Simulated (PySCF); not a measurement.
**RbCl (SMILES [Cl][Rb]) at FCI/STO-3G**

Aim: the vertical ionisation energy of RbCl at FCI/STO-3G, from 2 runs. Input form: a Python script.

Program for the calculation: PySCF 2.14.0.

9 further runs of the same task are left out: 2 that didn't finish, 7 set aside as unsound or not needed.

## 1. The system as given

RbCl has 2 atoms, charge 0, and is taken as a singlet. SMILES: `[Cl][Rb]`. The shape is that of a PBE0-D4/def2-TZVP optimisation.

Bond lengths: Cl1–Rb2 2.844 Å.

## 2. The energy at FCI/STO-3G

Input file input.py:

```python
from pyscf import gto, mcscf
from pyscf import fci

mol = gto.M(
    atom='Cl 0.000000 0.000000 -0.064480; Rb -0.000000 -0.000000 2.779300',
    spin=0,
    verbose=4,
    max_memory=1860,
    basis='sto-3g',
)

myscf = mol.RHF()
myscf.conv_tol = 1e-10
myscf.kernel()
if not myscf.converged:
    myscf = myscf.newton().run(myscf.mo_coeff, myscf.mo_occ)

cas = mcscf.CASCI(myscf, myscf.mo_coeff.shape[-1] - 19, (mol.nelec[0] - 19, mol.nelec[1] - 19))  # full CI above the frozen core
cas.fcisolver = fci.direct_spin0.FCI(mol)  # even spin states alone
cas.kernel()
print('<S^2> = %.4f' % cas.fcisolver.spin_square(cas.ci, cas.ncas, cas.nelecas)[0])
energy = cas.e_tot
print('E = %.10f Eh' % energy)
```

Launch:

```sh
$ OMP_NUM_THREADS=1 python input.py
```

Output:

```text
PySCF version 2.14.0

[INPUT] num. atoms = 2
[INPUT] num. electrons = 54
[INPUT] charge = 0
[INPUT] spin (= nelec alpha-beta = 2S) = 0
[INPUT] symmetry False subgroup None
[INPUT] Mole.unit = angstrom
[INPUT] Symbol           X                Y                Z      unit          X                Y                Z       unit  Magmom
[INPUT]  1 Cl     0.000000000000   0.000000000000  -0.064480000000 AA    0.000000000000   0.000000000000  -0.121849540512 Bohr   0.0
[INPUT]  2 Rb     0.000000000000   0.000000000000   2.779300000000 AA    0.000000000000   0.000000000000   5.252115818004 Bohr   0.0

nuclear repulsion = 117.045786125748
number of shells = 15
number of NR pGTOs = 93
number of NR cGTOs = 31
basis = sto-3g
ecp = {}

******** <class 'pyscf.scf.hf.RHF'> ********
method = RHF
initial guess = minao
damping factor = 0
level_shift factor = 0
DIIS = <class 'pyscf.scf.diis.CDIIS'>
diis_start_cycle = 1
diis_space = 8
diis_damp = 0
SCF conv_tol = 1e-10
SCF conv_tol_grad = None
SCF max_cycles = 50
direct_scf = True
direct_scf_tol = 1e-13
Set gradient conv threshold to 1e-05
Initial guess from minao.
init E= -3357.0776708366
  HOMO = -0.589087086466802  LUMO = 0.0196097266419185  gap/eV = 16.56348
cycle= 1 E= -3362.31594340379  delta_E= -5.24  |g|= 0.244  |ddm|= 1.39
  HOMO = -0.138977355719301  LUMO = 0.259362465472813  gap/eV = 10.83938
cycle= 2 E= -3362.33789550155  delta_E= -0.022  |g|= 0.0365  |ddm|= 0.491
  HOMO = -0.161312371178864  LUMO = 0.251293433701058  gap/eV = 11.22758
cycle= 3 E= -3362.3391316192  delta_E= -0.00124  |g|= 0.0101  |ddm|= 0.147
  HOMO = -0.173082562085702  LUMO = 0.254730171081759  gap/eV = 11.64138
cycle= 4 E= -3362.3392437323  delta_E= -0.000112  |g|= 0.00131  |ddm|= 0.0543
  HOMO = -0.173895465696695  LUMO = 0.254520717981761  gap/eV = 11.65780
cycle= 5 E= -3362.33924573986  delta_E= -2.01e-06  |g|= 0.000122  |ddm|= 0.00739
  HOMO = -0.173904330302449  LUMO = 0.254565415307616  gap/eV = 11.65926
cycle= 6 E= -3362.33924575958  delta_E= -1.97e-08  |g|= 1.27e-05  |ddm|= 0.000823
  HOMO = -0.173913923586631  LUMO = 0.254563787786037  gap/eV = 11.65947
cycle= 7 E= -3362.33924575966  delta_E= -8.55e-11  |g|= 1.5e-06  |ddm|= 4.04e-05
  HOMO = -0.173912564169613  LUMO = 0.254564061188449  gap/eV = 11.65944
Extra cycle  E= -3362.33924575966  delta_E= -9.09e-13  |g|= 3.66e-07  |ddm|= 5.39e-06
converged SCF energy = -3362.33924575966

******** <class 'pyscf.mcscf.casci.CASCI'> ********
CAS (8e+8e, 12o), ncore = 19, nvir = 0
natorb = False
canonicalization = True
sorting_mo_energy = False
******** <class 'pyscf.fci.direct_spin0.FCISolver'> ********
max. cycles = 100
conv_tol = 1e-10
davidson only = False
linear dependence = 1e-14
level shift = 0.001
max iter space = 12
nroots = 1
pspace_size = 400
spin = None
Density matrix diagonal elements [1.99776296 1.99669734 1.99496999 1.99496999 1.99857563 1.99443805
 1.9996851  1.9996851  0.00634024 0.00527233 0.00527233 0.00633093]
CASCI converged
CASCI E = -3362.36118400061  E(CI) = -49.4033424547865  S^2 = 0.0000000
<S^2> = 0.0000
E = -3362.3611840006 Eh
```

It took 2.8 s on 1 thread of Arm Neoverse V1, shared host; peak memory 0.16 GiB.

## 3. The doublet cation

Input file job.py:

```python
from pyscf import gto, scf, mcscf

mol = gto.M(
    atom='Cl 0.000000 0.000000 -0.064480; Rb -0.000000 -0.000000 2.779300',
    charge=1,
    max_memory=1860,
    verbose=3,
    basis='sto-3g',
    spin=1,
)

mf = scf.ROHF(mol)
mf.conv_tol = 1e-10
mf.kernel()
if not mf.converged:
    mf = mf.newton().run(mf.mo_coeff, mf.mo_occ)

cas = mcscf.CASCI(mf, mf.mo_coeff.shape[-1] - 19, (mol.nelec[0] - 19, mol.nelec[1] - 19))  # full CI above the frozen core
cas.fix_spin_(ss=0.75)
cas.kernel()
energy = cas.e_tot
print('E(%s) = %.9f' % ('FCI', energy))
```

Launch:

```sh
$ OMP_NUM_THREADS=1 python job.py
```

Output:

```text
converged SCF energy = -3362.17918376965
CASCI E = -3362.20807604799  E(CI) = -49.2476268732876  S^2 = 0.7500000
E(FCI) = -3362.208076048
```

Wall time 5.7 s (1 thread of Arm Neoverse V1, shared host); peak memory 0.17 GiB.

## 4. What came out

Level: FCI/STO-3G, 19 core orbitals frozen.

| quantity | value |
| --- | --- |
| singlet RbCl: total energy | -3362.36118 Eh |
| singlet RbCl: dipole moment (Hartree–Fock density) | 11.70 D |
| singlet RbCl: HOMO energy (Hartree–Fock orbitals) | -4.73 eV |
| singlet RbCl: LUMO energy (Hartree–Fock orbitals) | 6.93 eV |
| singlet RbCl: HOMO–LUMO gap (Hartree–Fock orbitals) | 11.66 eV |
| singlet RbCl: correlation energy (19 core orbitals frozen) | -21.9 mEh |
| doublet cation: total energy | -3362.20808 Eh |
| doublet cation: correlation energy (19 core orbitals frozen) | -28.9 mEh |
| vertical ionisation energy (to the doublet cation) | 4.166 eV |

Removing an electron at fixed nuclei costs 4.17 eV (96 kcal/mol). In a minimal basis such a difference can be off by several eV, whatever the method. Relativity is left out (singlet RbCl) although the molecule holds a heavy atom. Relativity is left out (doublet cation) although the molecule holds a heavy atom.
